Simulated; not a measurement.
**Exchange and kinetic functionals tested on atomic densities: Si³⁺, Re, C³⁺, Ga²⁺, Bi³⁺, Og**

Aim: take each self-consistent density and evaluate many functionals on it, against the exact exchange and kinetic energies of the same orbitals. Every spin shell is full or empty, so the densities are truly spherical.

Method: non-relativistic Kohn-Sham, LDA (Slater exchange, Perdew-Wang correlation), spin-polarised, spherical densities, point nucleus; open shells are filled with parallel spins first. Code: a radial shooting solver on a logarithmic mesh, Libxc functionals.

## (1) The system

```
species : Si³⁺ ([Ne] 3s1), Re ([Xe] 4f14 5d5 6s2), C³⁺ ([He] 2s1), Ga²⁺ ([Ar] 3d10 4s1), Bi³⁺ ([Hg]), Og ([Rn] 5f14 6d10 7s2 7p6)
```

In the logs a row gives level, spin channel, occupation and eigenvalue; Etot, Ekin, Encl (electron-nucleus), Eh (Hartree) and Exc are energies, all in hartree; err is the last residual, it the number of iterations.

## (2) Si³⁺, [Ne] 3s1

Settings of this run:

```text
Z 14
configuration [Ne] 3s1
relativity non-relativistic
functional lda,pw
spin polarised
nucleus point
```

Standard output:

```text
1s      1   1.0000         -66.56953140
2s      1   1.0000          -6.41401014
2p      1   3.0000          -4.85694379
3s      1   1.0000          -1.48550808
1s      2   1.0000         -66.56155561
2s      2   1.0000          -6.40339906
2p      2   3.0000          -4.84586466
3s      2   0.0000          -1.39700482
Etot -286.08148822483935
Ekin 285.45051983945893
Encl -668.3873209343625
Eh 115.56544726146385
Exc -18.710134391399677
err 7.872140928912583e-11
it 15
```

Highest occupied level: 3s up at -40.423 eV. Exact exchange of these orbitals: -19.4366 hartree.

Radial moments (bohr):

```csv
level,occupation,energy (eV),<r>,outermost maximum (interpolated),90 % within,nodes
1s up,1,-1811.4,0.1120,0.0732,0.200,0
1s down,1,-1811.2,0.1120,0.0732,0.200,0
2s up,1,-174.53,0.5706,0.457,0.899,1
2s down,1,-174.25,0.5697,0.457,0.897,1
2p up,3,-132.16,0.5359,0.387,0.901,0
2p down,3,-131.86,0.5344,0.387,0.897,0
3s up,1,-40.423,1.837,1.63,2.71,2
3s down,0,-38.014,1.852,1.62,2.75,2
```

Radial density 4πr²ρ:

```
r (bohr)  4πr²ρ (e/bohr)
 0.00404          0.3213
 0.00575          0.6193
 0.00817           1.170
  0.0117           2.177
  0.0167           3.835
  0.0237           6.376
  0.0337           9.771
  0.0483           13.43
  0.0686           15.63
  0.0976           14.85
   0.140           11.54
   0.199           9.681
   0.283           11.83
   0.402           14.18
   0.576           11.18
   0.819           5.066
    1.17           1.512
    1.67          0.7662
    2.37          0.3606
    3.38         0.05381
    4.80        0.001598
```

## (3) Re, [Xe] 4f14 5d5 6s2

Settings of this run:

```text
Z 75
configuration [Xe] 4f14 5d5 6s2
relativity non-relativistic
functional lda,pw
spin polarised
nucleus point
```

Standard output:

```text
1s      1   1.0000       -2407.65106796
2s      1   1.0000        -397.07777703
2p      1   3.0000        -380.97197036
3s      1   1.0000         -91.13697679
3p      1   3.0000         -83.62235347
3d      1   5.0000         -69.56552267
4s      1   1.0000         -18.44477600
4p      1   3.0000         -15.28624221
4d      1   5.0000          -9.50855433
4f      1   7.0000          -1.92027382
5s      1   1.0000          -2.59578434
5p      1   3.0000          -1.66400671
5d      1   5.0000          -0.29536570
6s      1   1.0000          -0.20444657
1s      2   1.0000       -2407.65080872
2s      2   1.0000        -397.06814794
2p      2   3.0000        -380.96425868
3s      2   1.0000         -91.13240703
3p      2   3.0000         -83.61777199
3d      2   5.0000         -69.55885600
4s      2   1.0000         -18.43580410
4p      2   3.0000         -15.27669010
4d      2   5.0000          -9.49701870
4f      2   7.0000          -1.90176424
5s      2   1.0000          -2.50891522
5p      2   3.0000          -1.56808461
5d      2   0.0000          -0.19571944
6s      2   1.0000          -0.16128462
Etot -15780.327902345593
Ekin 15774.68922159417
Encl -37587.79617018897
Eh 6338.488214674998
Exc -305.709168425789
err 2.6789168146017043e-09
it 16
```

6s down is the highest filled level (-4.389 eV). Exact exchange of these orbitals: -309.829 hartree.

## (4) C³⁺, [He] 2s1

Settings of this run:

```text
Z 6
configuration [He] 2s1
relativity non-relativistic
functional lda,pw
spin polarised
nucleus point
```

Standard output:

```text
1s      1   1.0000         -12.10259821
2s      1   1.0000          -2.10416598
1s      2   1.0000         -12.06219144
2s      2   0.0000          -1.92428146
Etot -34.403792008692676
Ekin 34.265884449966656
Encl -74.35814061124714
Eh 9.289068696824513
Exc -3.6006045442367123
err 5.2371484827778425e-11
it 13
```

The top filled level is 2s up, -57.257 eV. Exact exchange of these orbitals: -3.91930 hartree.

## (5) Ga²⁺, [Ar] 3d10 4s1

Settings of this run:

```text
Z 31
configuration [Ar] 3d10 4s1
relativity non-relativistic
functional lda,pw
spin polarised
nucleus point
```

Standard output:

```text
1s      1   1.0000        -370.92521321
2s      1   1.0000         -45.94204454
2p      1   3.0000         -40.83592477
3s      1   1.0000          -5.98829939
3p      1   3.0000          -4.33157997
3d      1   5.0000          -1.48040993
4s      1   1.0000          -0.97638479
1s      2   1.0000        -370.92251566
2s      2   1.0000         -45.94117435
2p      2   3.0000         -40.83478647
3s      2   1.0000          -5.98556598
3p      2   3.0000          -4.32807732
3d      2   5.0000          -1.47214559
4s      2   0.0000          -0.92698925
Etot -1920.8521042337443
Ekin 1918.9572156131894
Encl -4579.968494499204
Eh 811.5985031802576
Exc -71.43932852798714
err 3.07128359635211e-09
it 16
```

The top filled level is 4s up, -26.569 eV. Exact exchange of these orbitals: -72.9235 hartree.

## (6) Bi³⁺, [Hg]

Settings of this run:

```text
Z 83
configuration [Hg]
relativity non-relativistic
functional lda,pw
spin polarised
nucleus point
```

Standard output:

```text
1s      1   1.0000       -2976.57420989
2s      1   1.0000        -503.96868585
2p      1   3.0000        -485.73502013
3s      1   1.0000        -121.63028131
3p      1   3.0000        -112.89984236
3d      1   5.0000         -96.54891613
4s      1   1.0000         -28.08507410
4p      1   3.0000         -24.23335750
4d      1   5.0000         -17.09941094
4f      1   7.0000          -7.39713232
5s      1   1.0000          -5.62050487
5p      1   3.0000          -4.30105638
5d      1   5.0000          -2.13914415
6s      1   1.0000          -1.32033712
1s      2   1.0000       -2976.57420989
2s      2   1.0000        -503.96868585
2p      2   3.0000        -485.73502013
3s      2   1.0000        -121.63028131
3p      2   3.0000        -112.89984236
3d      2   5.0000         -96.54891613
4s      2   1.0000         -28.08507410
4p      2   3.0000         -24.23335750
4d      2   5.0000         -17.09941094
4f      2   7.0000          -7.39713232
5s      2   1.0000          -5.62050487
5p      2   3.0000          -4.30105638
5d      2   5.0000          -2.13914415
6s      2   1.0000          -1.32033712
Etot -20088.64864318606
Ekin 20082.336645414165
Encl -47718.617987114136
Eh 7907.728003059901
Exc -360.0953045459916
err 9.614025573163138e-09
it 14
```

Highest occupied level: 6s at -35.928 eV. Exact exchange of these orbitals: -365.262 hartree.

## (7) Og, [Rn] 5f14 6d10 7s2 7p6

Settings of this run:

```text
Z 118
configuration [Rn] 5f14 6d10 7s2 7p6
relativity non-relativistic
functional lda,pw
spin polarised
nucleus point
```

Standard output:

```text
1s      1   1.0000       -6187.15766706
2s      1   1.0000       -1129.82554546
2p      1   3.0000       -1102.01285059
3s      1   1.0000        -310.74463678
3p      1   3.0000        -296.33820532
3d      1   5.0000        -269.30637804
4s      1   1.0000         -91.13097561
4p      1   3.0000         -83.91118121
4d      1   5.0000         -70.28579406
4f      1   7.0000         -51.02218511
5s      1   1.0000         -24.16669098
5p      1   3.0000         -20.90610406
5d      1   5.0000         -14.91843445
5f      1   7.0000          -7.06513108
6s      1   1.0000          -4.86966290
6p      1   3.0000          -3.66975143
6d      1   5.0000          -1.66675429
7s      1   1.0000          -0.55403349
7p      1   3.0000          -0.27392055
1s      2   1.0000       -6187.15766706
2s      2   1.0000       -1129.82554546
2p      2   3.0000       -1102.01285059
3s      2   1.0000        -310.74463678
3p      2   3.0000        -296.33820532
3d      2   5.0000        -269.30637804
4s      2   1.0000         -91.13097561
4p      2   3.0000         -83.91118121
4d      2   5.0000         -70.28579406
4f      2   7.0000         -51.02218511
5s      2   1.0000         -24.16669098
5p      2   3.0000         -20.90610406
5d      2   5.0000         -14.91843445
5f      2   7.0000          -7.06513108
6s      2   1.0000          -4.86966290
6p      2   3.0000          -3.66975143
6d      2   5.0000          -1.66675429
7s      2   1.0000          -0.55403349
7p      2   3.0000          -0.27392055
Etot -46316.38979963346
Ekin 46306.76723504303
Encl -109596.59263325825
Eh 17611.205813470035
Exc -637.7702148882813
err 2.075228065250008e-08
it 12
```

7p is the highest filled level (-7.454 eV). Exact exchange of these orbitals: -645.651 hartree.

## (8) Results

```
 error in magnitude (%)    Si³⁺      Re     C³⁺    Ga²⁺    Bi³⁺      Og
          exchange, LDA   -8.41   -3.80  -13.31   -5.69   -3.75   -3.22
       exchange, PBEsol   -3.64   -1.73   -5.59   -2.44   -1.78   -1.57
         exchange, PW91   -0.14   +0.16   -0.97   +0.24   +0.04   -0.00
         exchange, PW86   +0.58   -0.24   +0.45   +0.36   -0.41   -0.54
         exchange, OPTX   +0.02   +1.93   -0.15   +0.97   +1.93   +2.29
        exchange, SOGGA   -3.69   -1.74   -5.76   -2.46   -1.78   -1.57
      exchange, revTPSS   -0.35   -0.80   +0.24   -0.55   -0.91   -0.90
          exchange, MS2   +0.18   -0.56   +0.43   -0.19   -0.68   -0.71
         exchange, TASK   -2.76   -1.81   -1.53   -2.43   -1.79   -1.60
  kinetic, Thomas-Fermi   -7.56   -4.75   -9.96   -6.27   -4.56   -4.08
kinetic, von Weizsacker  -36.29  -63.82   -5.56  -51.24  -65.05  -68.96
       kinetic, TF + vW  +56.16  +31.43  +84.48  +42.49  +30.39  +26.96
     kinetic, TF + vW/9   -0.48   -0.73   +0.53   -0.85   -0.67   -0.63
     kinetic, TF + vW/5   +5.19   +2.49   +8.93   +3.48   +2.43   +2.13
          kinetic, LC94   +0.17   -0.02   +0.34   -0.09   +0.03   +0.03
           kinetic, PG1  +26.58  +12.68  +48.47  +18.23  +12.22  +10.67
kinetic, DePristo-Kress   +0.09   -0.23   -0.12   -0.18   -0.19   -0.22
     kinetic, Ernzerhof   +0.28   -0.51   +3.32   -0.47   -0.47   -0.46
```

What this shows: Negative means that the magnitude is too small. For exchange the mean absolute error is least for PW91 (0.26 %) and largest for LDA (6.36 %). Among the orbital-free kinetic functionals LC94 (0.11 %) does best and von Weizsacker (48.49 %) worst. The functionals are evaluated on one density each, not self-consistently.

Cost: 6 timed runs behind this took 0.11 to 0.48 s of wall time each (median 0.34 s), on one thread (processor not recorded).
